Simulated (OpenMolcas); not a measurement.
# Mn³⁺ among point charges: CASSCF and CASPT2 levels and susceptibility, part 2 of 2

How does a field of 2 point charges split the states of Mn³⁺, and what χT follows?

OpenMolcas 26.06; ANO-RCC-VDZP, DKH2, active space 4 electrons in 5 orbitals (3d), orbitals: per spin and parity. Surroundings: 2 point charges of -1.5 e arranged as a linear pair (D∞h), 1.76 Å from the ion.

### 7 CASPT2: IPEA 0.25, imaginary shift 0.1 (closed shells correlated: 3s 3p)

a.inp

```
>>> COPY JOB001 $Project.JobIph
&CASPT2
Multistate=5 1 2 3 4 5
NoMult
Frozen=2 3
IPEA=0.25
Imaginary=0.1
MaxIter=60
WThr=0.0 0.3 0.05
PrWF=0.5
NoMix
>>> COPY JOB002 $Project.JobIph
&CASPT2
Multistate=45 1 2 3 4 5 6 7 8 9 10 11 12 13 14 15 16 17 18 19 20 21 22
23 24 25 26 27 28 29 30 31 32 33 34 35 36 37 38 39 40 41 42 43 44 45
NoMult
Frozen=2 3
IPEA=0.25
Imaginary=0.1
MaxIter=60
WThr=0.0 0.3 0.05
PrWF=0.5
NoMix
>>> COPY JOB003 $Project.JobIph
&CASPT2
Multistate=50 1 2 3 4 5 6 7 8 9 10 11 12 13 14 15 16 17 18 19 20 21 22
23 24 25 26 27 28 29 30 31 32 33 34 35 36 37 38 39 40 41 42 43 44 45 46
47 48 49 50
NoMult
Frozen=2 3
IPEA=0.25
Imaginary=0.1
MaxIter=60
WThr=0.0 0.3 0.05
PrWF=0.5
NoMix
```

The log of the run:

```text
Orbital specifications:
      -----------------------

      Symmetry species                           1   2
                                                ag  au
      Frozen orbitals                            2   3
      Inactive orbitals                          1   3
      Active orbitals                            5   0
      Secondary orbitals                         7  13
      Deleted orbitals                           0   0
      Number of basis functions                 15  19
Type of calculation                        SS-CASPT2
      Fock operator                              state-specific
      IPEA shift                                 0.25
      Real shift                                 0.00
      Imaginary shift                            0.10
      The input orbitals will be transformed to quasi-canonical
Reference energy:       -1158.1504684739
      E2 (Non-variational):      -0.2605736651
      Shift correction:          -0.0000736171
      E2 (Variational):          -0.2606472822
      Total energy:           -1158.4111157561
      Residual norm:              0.0000008314
      Reference weight:           0.96093
      Contributions to the CASPT2 correlation energy
      Active & Virtual Only:         -0.0325406926
      One Inactive Excited:          -0.1269467753
      Two Inactive Excited:          -0.1010861972
Reference energy:       -1158.1296481752
      E2 (Non-variational):      -0.2607412507
      Shift correction:          -0.0000798962
      E2 (Variational):          -0.2608211469
      Total energy:           -1158.3904693222
      Residual norm:              0.0000008013
      Reference weight:           0.96057
      Contributions to the CASPT2 correlation energy
      Active & Virtual Only:         -0.0324317193
      One Inactive Excited:          -0.1270413094
      Two Inactive Excited:          -0.1012682221
::    CASPT2 Root  1     Total energy:  -1158.41111576
::    CASPT2 Root  2     Total energy:  -1158.39046932
::    CASPT2 Root  3     Total energy:  -1158.39046932
::    CASPT2 Root  4     Total energy:  -1158.35197178
::    CASPT2 Root  5     Total energy:  -1158.35197170
Orbital specifications:
      -----------------------

      Symmetry species                           1   2
                                                ag  au
      Frozen orbitals                            2   3
      Inactive orbitals                          1   3
      Active orbitals                            5   0
      Secondary orbitals                         7  13
      Deleted orbitals                           0   0
      Number of basis functions                 15  19
Type of calculation                        SS-CASPT2
      Fock operator                              state-specific
      IPEA shift                                 0.25
      Real shift                                 0.00
      Imaginary shift                            0.10
      The input orbitals will be transformed to quasi-canonical
Reference energy:       -1158.0376080092
      E2 (Non-variational):      -0.2665472323
      Shift correction:          -0.0000845740
      E2 (Variational):          -0.2666318063
      Total energy:           -1158.3042398156
      Residual norm:              0.0000007791
      Reference weight:           0.95887
      Contributions to the CASPT2 correlation energy
      Active & Virtual Only:         -0.0334690355
      One Inactive Excited:          -0.1360894318
      Two Inactive Excited:          -0.0969887650
Reference energy:       -1158.0376080092
      E2 (Non-variational):      -0.2667062014
      Shift correction:          -0.0000846820
      E2 (Variational):          -0.2667908834
      Total energy:           -1158.3043988927
      Residual norm:              0.0000007780
      Reference weight:           0.95883
      Contributions to the CASPT2 correlation energy
      Active & Virtual Only:         -0.0334690735
      One Inactive Excited:          -0.1361959361
      Two Inactive Excited:          -0.0970411918
::    CASPT2 Root  1     Total energy:  -1158.30423982
::    CASPT2 Root  2     Total energy:  -1158.30439889
::    CASPT2 Root  3     Total energy:  -1158.30471639
::    CASPT2 Root  4     Total energy:  -1158.30473507
::    CASPT2 Root  5     Total energy:  -1158.29332092
::    CASPT2 Root  6     Total energy:  -1158.29332194
::    CASPT2 Root  7     Total energy:  -1158.29483679
::    CASPT2 Root  8     Total energy:  -1158.29486375
::    CASPT2 Root  9     Total energy:  -1158.29824885
::    CASPT2 Root 10     Total energy:  -1158.29733840
::    CASPT2 Root 11     Total energy:  -1158.29733840
::    CASPT2 Root 12     Total energy:  -1158.29480802
::    CASPT2 Root 13     Total energy:  -1158.29479776
::    CASPT2 Root 14     Total energy:  -1158.28300657
::    CASPT2 Root 15     Total energy:  -1158.28300657
::    CASPT2 Root 16     Total energy:  -1158.28076449
::    CASPT2 Root 17     Total energy:  -1158.27205979
::    CASPT2 Root 18     Total energy:  -1158.28075528
::    CASPT2 Root 19     Total energy:  -1158.28075528
::    CASPT2 Root 20     Total energy:  -1158.27717427
::    CASPT2 Root 21     Total energy:  -1158.27717467
::    CASPT2 Root 22     Total energy:  -1158.25542792
::    CASPT2 Root 23     Total energy:  -1158.25542792
::    CASPT2 Root 24     Total energy:  -1158.25892504
::    CASPT2 Root 25     Total energy:  -1158.23831294
::    CASPT2 Root 26     Total energy:  -1158.23829926
::    CASPT2 Root 27     Total energy:  -1158.23780491
::    CASPT2 Root 28     Total energy:  -1158.23780949
::    CASPT2 Root 29     Total energy:  -1158.23665816
::    CASPT2 Root 30     Total energy:  -1158.23666434
Orbital specifications:
      -----------------------

      Symmetry species                           1   2
                                                ag  au
      Frozen orbitals                            2   3
      Inactive orbitals                          1   3
      Active orbitals                            5   0
      Secondary orbitals                         7  13
      Deleted orbitals                           0   0
      Number of basis functions                 15  19
Type of calculation                        SS-CASPT2
      Fock operator                              state-specific
      IPEA shift                                 0.25
      Real shift                                 0.00
      Imaginary shift                            0.10
      The input orbitals will be transformed to quasi-canonical
Reference energy:       -1157.9921709822
      E2 (Non-variational):      -0.2671772817
      Shift correction:          -0.0000836356
      E2 (Variational):          -0.2672609173
      Total energy:           -1158.2594318995
      Residual norm:              0.0000002325
      Reference weight:           0.95881
      Contributions to the CASPT2 correlation energy
      Active & Virtual Only:         -0.0316177030
      One Inactive Excited:          -0.1424312569
      Two Inactive Excited:          -0.0931283218
Reference energy:       -1157.9921709822
      E2 (Non-variational):      -0.2671772817
      Shift correction:          -0.0000836356
      E2 (Variational):          -0.2672609173
      Total energy:           -1158.2594318995
      Residual norm:              0.0000002325
      Reference weight:           0.95881
      Contributions to the CASPT2 correlation energy
      Active & Virtual Only:         -0.0316177030
      One Inactive Excited:          -0.1424312569
      Two Inactive Excited:          -0.0931283218
::    CASPT2 Root  1     Total energy:  -1158.25943190
::    CASPT2 Root  2     Total energy:  -1158.25943190
::    CASPT2 Root  3     Total energy:  -1158.25557059
::    CASPT2 Root  4     Total energy:  -1158.25307982
::    CASPT2 Root  5     Total energy:  -1158.25307982
::    CASPT2 Root  6     Total energy:  -1158.24042286
::    CASPT2 Root  7     Total energy:  -1158.24042282
::    CASPT2 Root  8     Total energy:  -1158.24830631
::    CASPT2 Root  9     Total energy:  -1158.24823614
::    CASPT2 Root 10     Total energy:  -1158.23198642
::    CASPT2 Root 11     Total energy:  -1158.23194231
::    CASPT2 Root 12     Total energy:  -1158.24371282
::    CASPT2 Root 13     Total energy:  -1158.24372172
::    CASPT2 Root 14     Total energy:  -1158.23077681
::    CASPT2 Root 15     Total energy:  -1158.23078683
::    CASPT2 Root 16     Total energy:  -1158.22440430
::    CASPT2 Root 17     Total energy:  -1158.22438640
::    CASPT2 Root 18     Total energy:  -1158.23168173
::    CASPT2 Root 19     Total energy:  -1158.22147848
::    CASPT2 Root 20     Total energy:  -1158.22147849
::    CASPT2 Root 21     Total energy:  -1158.22728945
::    CASPT2 Root 22     Total energy:  -1158.22729105
::    CASPT2 Root 23     Total energy:  -1158.22039731
::    CASPT2 Root 24     Total energy:  -1158.22039896
::    CASPT2 Root 25     Total energy:  -1158.21727782
::    CASPT2 Root 26     Total energy:  -1158.20262530
::    CASPT2 Root 27     Total energy:  -1158.20255871
::    CASPT2 Root 28     Total energy:  -1158.19158267
::    CASPT2 Root 29     Total energy:  -1158.19158268
::    CASPT2 Root 30     Total energy:  -1158.16881286
```

Time for this run: 4.7 s (1 thread of Arm Neoverse V2, shared host).

SS-CASPT2: lowest energy less the reference's lowest, -0.2606 hartree; reference weights 0.946 to 0.961.

Spin-free states, with their symmetry labels:

| state | degeneracy | E (cm-1) | free-ion L (%) |
| --- | --- | --- | --- |
| 5Sigma | 1 | 0 | D (100) |
| 5Pi | 2 | 4531 | D (100) |
| 5Delta | 2 | 12981 | D (100) |
| 3Phi | 2 | 23350 | H (70) |
| 3Gamma | 2 | 23439 | H (79) |
| 3Sigma | 1 | 24771 | F (54) |
| 3Pi | 2 | 24971 | G (34) |
| 3Delta | 2 | 25517 | H (61) |
| 3Delta | 2 | 25528 | F (67) |
| 3H | 2 | 25853 | H (100) |
| 3Pi | 2 | 28117 | H (52) |
| 3Sigma | 1 | 28609 | G (82) |
| 3Pi | 2 | 28611 | P (67) |
| 3Phi | 2 | 29397 | F (83) |
| 3Sigma | 1 | 30519 | H (94) |
| 1I | 2 | 33291 | I (100) |
| 3Sigma | 1 | 33402 | P (55) |
| 1Sigma | 1 | 34138 | G (63) |
| 3Pi | 2 | 34170 | G (37) |
| 1Pi | 2 | 34685 | G (64) |
| 1Delta | 2 | 35740 | G (68) |
| 1Phi | 2 | 36740 | G (84) |
| 1H | 2 | 37463 | I (100) |
| 3Delta | 2 | 37927 | G (54) |

With spin-orbit coupling:

| E (cm-1) | Degeneracy | 2S+1 | g |
| --- | --- | --- | --- |
| 0 | 1 | 5 |  |
| 9 | 2 | 5 | 0.00 0.00 4.00 |
| 35 | 2 | 5 | 0.00 0.00 8.00 |
| 4390 | 2 | 5 | 0.00 0.00 5.99 |
| 4480 | 1 | 5 |  |
| 4510 | 1 | 5 |  |
| 4580 | 2 | 5 | 0.00 0.00 2.02 |
| 4680 | 2 | 5 | 0.00 0.00 6.01 |
| 4760 | 2 | 5 | 0.00 0.00 10.01 |
| 12640 | 1 | 5 |  |
| 12640 | 1 | 5 |  |
| 12840 | 2 | 5 |  |
| 13030 | 2 | 5 | 0.00 0.00 4.00 |
| 13210 | 2 | 5 | 0.00 0.00 8.00 |
| 13390 | 2 | 5 | 0.00 0.00 12.01 |
| 23110 | 2 | 3 | 0.00 0.00 5.29 |
| 23120 | 2 | 3 | 0.00 0.00 9.24 |
| 23410 | 2 | 3 | 0.00 0.00 2.07 |
| 23480 | 2 | 3 | 0.00 0.00 11.98 |
| 23630 | 2 | 3 | 0.00 0.00 8.73 |
| 23650 | 2 | 3 | 0.00 0.00 4.79 |
| 24470 | 1 | 3 |  |
| 24500 | 2 | 3 | 0.00 0.00 5.79 |
| 24510 | 2 | 3 | 0.00 0.00 3.09 |

Powder χT (cm³ K/mol): 0.84 at 2 K, 1.76 at 5 K, 2.26 at 10 K, 2.52 at 20 K, 2.69 at 50 K, 2.74 at 100 K, 2.77 at 150 K, 2.78 at 200 K, 2.80 at 250 K, 2.81 at 300 K.

### 8 The methods side by side

A. CASSCF
B. SS-CASPT2, IPEA 0.25, imaginary shift 0.1 (closed shells correlated: 3s 3p)

| method | ground state | first state of that spin (cm-1) | first gap with spin-orbit (cm-1) | χT at 300 K |
| --- | --- | --- | --- | --- |
| A | 5Sigma | 5Pi 4570 | 8.3 | 2.81 |
| B | 5Sigma | 5Pi 4531 | 8.7 | 2.81 |

### 9 Results

What follows sums up all 2 parts.

| quantity | value |
| --- | --- |
| method | SS-CASPT2, IPEA 0.25, imaginary shift 0.1 (closed shells correlated: 3s 3p) |
| spin-free ground state | 5Sigma, 1-fold in its orbital part |
| first state of the same spin within the active space | 5Pi at 4530 cm⁻¹ |
| lowest level | 1-fold |
| next level | 8.7 cm⁻¹ |
| χT at 300 K | 2.81 cm³ K/mol |
| effective moment at 300 K | 4.74 μB |

Cost by method:

| method | time of its own steps | time with the reference |
| --- | --- | --- |
| A. CASSCF | 18 s | 18 s |
| B. SS-CASPT2, IPEA 0.25, imaginary shift 0.1, +3s 3p | 4.7 s | 23 s |

Times are of one thread on a shared host.

The spin-free ground state (5Sigma) comes to 100 % from free-ion D terms and keeps the highest spin of the shell. χT at 300 K is 2.81, against 3.01 cm³ K/mol for the spin alone; near agreement at one temperature doesn't show that the orbital moment is quenched. An active space of the d shell alone favours high spin; real ions in strong fields can be low spin. CASPT2 does not keep the components of a term degenerate, and the means are used. The field of point charges can differ much from that of real complexes. With metal d orbitals alone active, the gaps between spin states are rough; where two lie within a few thousand cm-1, their order is open. This is an electrostatic model: the charges have no orbitals.
